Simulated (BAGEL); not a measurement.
# A workflow on InNH2F2 (SMILES [NH2][In]([F])[F])

Wanted: the energy (HF/x2c-SVPall), then the energy (NEVPT2(2,2)/x2c-SVPall) of InNH2F2. 

The results are computed with BAGEL 1.2.2.

1 further run of the same task is left out (set aside as unsound or not needed).

**1. The molecule**

The species is InNH2F2 (6 atoms), meant as a singlet with charge 0. SMILES: `[NH2][In]([F])[F]`. The N1–H6 distance was set to 1.921 Å, away from the relaxed value. At this shape a bond of the SMILES string is far longer than usual.

Bond lengths: N1–In2 1.998 Å, In2–F3 1.935 Å, In2–F4 1.935 Å, N1–H5 1.011 Å. Angles: N1–In2–F3 124.1°, N1–In2–F4 124.1°, F3–In2–F4 111.4°, In2–N1–H5 114.2°.

**2. A single-point energy at HF/x2c-SVPall (DKH2, density fitting with AutoAux) (run 1)**

input.json reads:

```json
{ "bagel": [

{
  "title": "molecule",
  "basis": "x2c-svpall.json",
  "df_basis": "x2c-svpall-autoaux.json",
  "dkh": true,
  "geometry": [
    { "atom": "N", "xyz": [     1.18692942,     1.96037354,    -0.22600369 ] },
    { "atom": "In", "xyz": [     2.19094091,    -1.63161788,     0.35924450 ] },
    { "atom": "F", "xyz": [     5.19844004,    -2.65055821,     2.17319260 ] },
    { "atom": "F", "xyz": [     0.51135233,    -4.50400159,    -1.15744969 ] },
    { "atom": "H", "xyz": [     1.73797356,     3.16261730,     1.15349639 ] },
    { "atom": "H", "xyz": [    -2.35573259,     2.42999882,    -0.86832915 ] }
  ]
},

{
  "title": "hf"
},

{
  "title": "print",
  "file": "orbitals.molden",
  "orbitals": true
}

]}
```

The basis set x2c-SVPall is read from a file made from the Basis Set Exchange's data (not shown).

Command:

```
$ BAGEL_NUM_THREADS=1 BAGEL input.json > input.out
```

Log:

```text
* using 1 threads per process

  ===============================================================
  ===============================================================

  *** Geometry ***

  { "atom" : "N", "xyz" : [      1.186929,      1.960374,     -0.226004 ] },
  { "atom" : "In", "xyz" : [      2.190941,     -1.631618,      0.359245 ] },
  { "atom" : "F", "xyz" : [      5.198440,     -2.650558,      2.173193 ] },
  { "atom" : "F", "xyz" : [      0.511352,     -4.504002,     -1.157450 ] },
  { "atom" : "H", "xyz" : [      1.737974,      3.162617,      1.153496 ] },
  { "atom" : "H", "xyz" : [     -2.355733,      2.429999,     -0.868329 ] },

  Number of auxiliary basis functions:      748

  Since a DF basis is specified, we compute 2- and 3-index integrals:
    o Being stored without compression. Storage requirement is 0.046 GB

  Number of basis functions:       88
  Number of electrons      :       76

    * METHOD: MOLECULE                             0.52

  *** RHF ***

  === Nuclear Repulsion ===
   392.9285701278

      * DIIS with orbital gradients will be used.

  === RHF iteration (x2c-svpall.json) ===
      0      -6130.09404248          0.02440602           0.26
      1      -6130.26688233          0.02059987           0.25
      2      -6130.50861421          0.00205313           0.25
      3      -6130.51220416          0.00117973           0.25
      4      -6130.51373123          0.00027107           0.25
      5      -6130.51392092          0.00008862           0.25
      6      -6130.51394372          0.00002855           0.25
      7      -6130.51394518          0.00001285           0.25
      8      -6130.51394546          0.00000474           0.25
      9      -6130.51394551          0.00000184           0.25
     10      -6130.51394552          0.00000100           0.25
     11      -6130.51394552          0.00000060           0.25
     12      -6130.51394552          0.00000037           0.25
     13      -6130.51394552          0.00000017           0.25
     14      -6130.51394552          0.00000008           0.25
     15      -6130.51394552          0.00000003           0.25
     16      -6130.51394552          0.00000001           0.25
     17      -6130.51394552          0.00000001           0.25
    * SCF iteration converged.

    * Permanent dipole moment:
           (    0.656781,    -1.306996,    -0.376555) a.u.

    * METHOD: HF                                   5.08

    * METHOD: PRINT                                0.01

  ===============================================================
```

Wall time 6 s (1 thread of Arm Neoverse V2, shared host); peak memory 0.2 GiB.

**3. A single-point energy at NEVPT2(2,2)/x2c-SVPall (DKH2, density fitting with AutoAux) (run 2)**

input.json reads:

```json
{ "bagel": [

{
  "title": "molecule",
  "basis": "x2c-svpall.json",
  "df_basis": "x2c-svpall-autoaux.json",
  "angstrom": false,
  "dkh": true,
  "geometry": [
    { "atom": "N", "xyz": [  1.18692942,  1.96037354, -0.22600369 ] },
    { "atom": "In", "xyz": [  2.19094091, -1.63161788,  0.35924450 ] },
    { "atom": "F", "xyz": [  5.19844004, -2.65055821,  2.17319260 ] },
    { "atom": "F", "xyz": [  0.51135233, -4.50400159, -1.15744969 ] },
    { "atom": "H", "xyz": [  1.73797356,  3.16261730,  1.15349639 ] },
    { "atom": "H", "xyz": [ -2.35573259,  2.42999882, -0.86832915 ] }
  ]
},
{
  "title": "hf"
},
{
  "title": "nevpt2",
  "nstate": 1,
  "nact": 2,
  "nclosed": 37,
  "active": [38, 39],
  "maxiter": 200,
  "natocc": true,
  "ncore": 21
},
{
  "title": "print",
  "file": "orbitals.molden",
  "orbitals": true
}

]}
```

The basis set x2c-SVPall is read from a file made from the Basis Set Exchange's data (not shown).

Command:

```
$ BAGEL_NUM_THREADS=1 BAGEL input.json > input.out
```

Log:

```text
* using 1 threads per process

  ===============================================================
  ===============================================================

  *** Geometry ***

  { "atom" : "N", "xyz" : [      1.186929,      1.960374,     -0.226004 ] },
  { "atom" : "In", "xyz" : [      2.190941,     -1.631618,      0.359245 ] },
  { "atom" : "F", "xyz" : [      5.198440,     -2.650558,      2.173193 ] },
  { "atom" : "F", "xyz" : [      0.511352,     -4.504002,     -1.157450 ] },
  { "atom" : "H", "xyz" : [      1.737974,      3.162617,      1.153496 ] },
  { "atom" : "H", "xyz" : [     -2.355733,      2.429999,     -0.868329 ] },

  Number of auxiliary basis functions:      748

  Since a DF basis is specified, we compute 2- and 3-index integrals:
    o Being stored without compression. Storage requirement is 0.046 GB

[... 18 lines left out ...]
    * SCF iteration converged.
[... 1 line left out ...]
    * Permanent dipole moment:
[... 22 lines left out ...]
      0  0     -6130.53318516     3.04e-03      0.07

      1  0     -6130.57425822     2.73e-03      1.11
[... 19 lines of this table left out ...]
     11  0     -6130.58393372     8.57e-09      1.04

    * Second-order optimization converged. *

     guess   0:   closed 1.                   open ..

  === FCI iteration ===

      0  0     -6130.50778142     9.42e-02      0.00
      1  0     -6130.58273642     1.15e-02      0.00
      2  0 *   -6130.58393372     3.47e-16      0.00

     * ci vector, state   0, <S^2> = 0.0000
       2.     0.9267890229
       .2    -0.3755823572

  === DF-NEVPT2 calculation ===

    * 3-index integral transformation done
    * assembly done

      NEVPT2 correlation energy:   -0.6202838145      0.17

          (+0)     -0.5414549966
          (+0)'    -0.0351965617
          (+1)     -0.0081599418
          (+1)'    -0.0000732471
          (+2)     -0.0003892423
          (-1)     -0.0330070718
          (-1)'    -0.0000894924
          (-2)     -0.0019132607

      NEVPT2 total energy:       -6131.2042175355

    * METHOD: NEVPT2                              14.55

    * METHOD: PRINT                                0.01

  ===============================================================
```

It took 20 s on 1 thread of Arm Neoverse V2, shared host; peak memory 0.22 GiB.

**4. Summary of results**

```
                                   quantity           value
         run 1, HF/x2c-SVPall: total energy  -6130.51395 Eh
        run 1, HF/x2c-SVPall: dipole moment          3.84 D
          run 1, HF/x2c-SVPall: HOMO energy       -11.39 eV
          run 1, HF/x2c-SVPall: LUMO energy        -0.38 eV
        run 1, HF/x2c-SVPall: HOMO–LUMO gap        11.01 eV
run 2, NEVPT2(2,2)/x2c-SVPall: total energy  -6131.20422 Eh
```
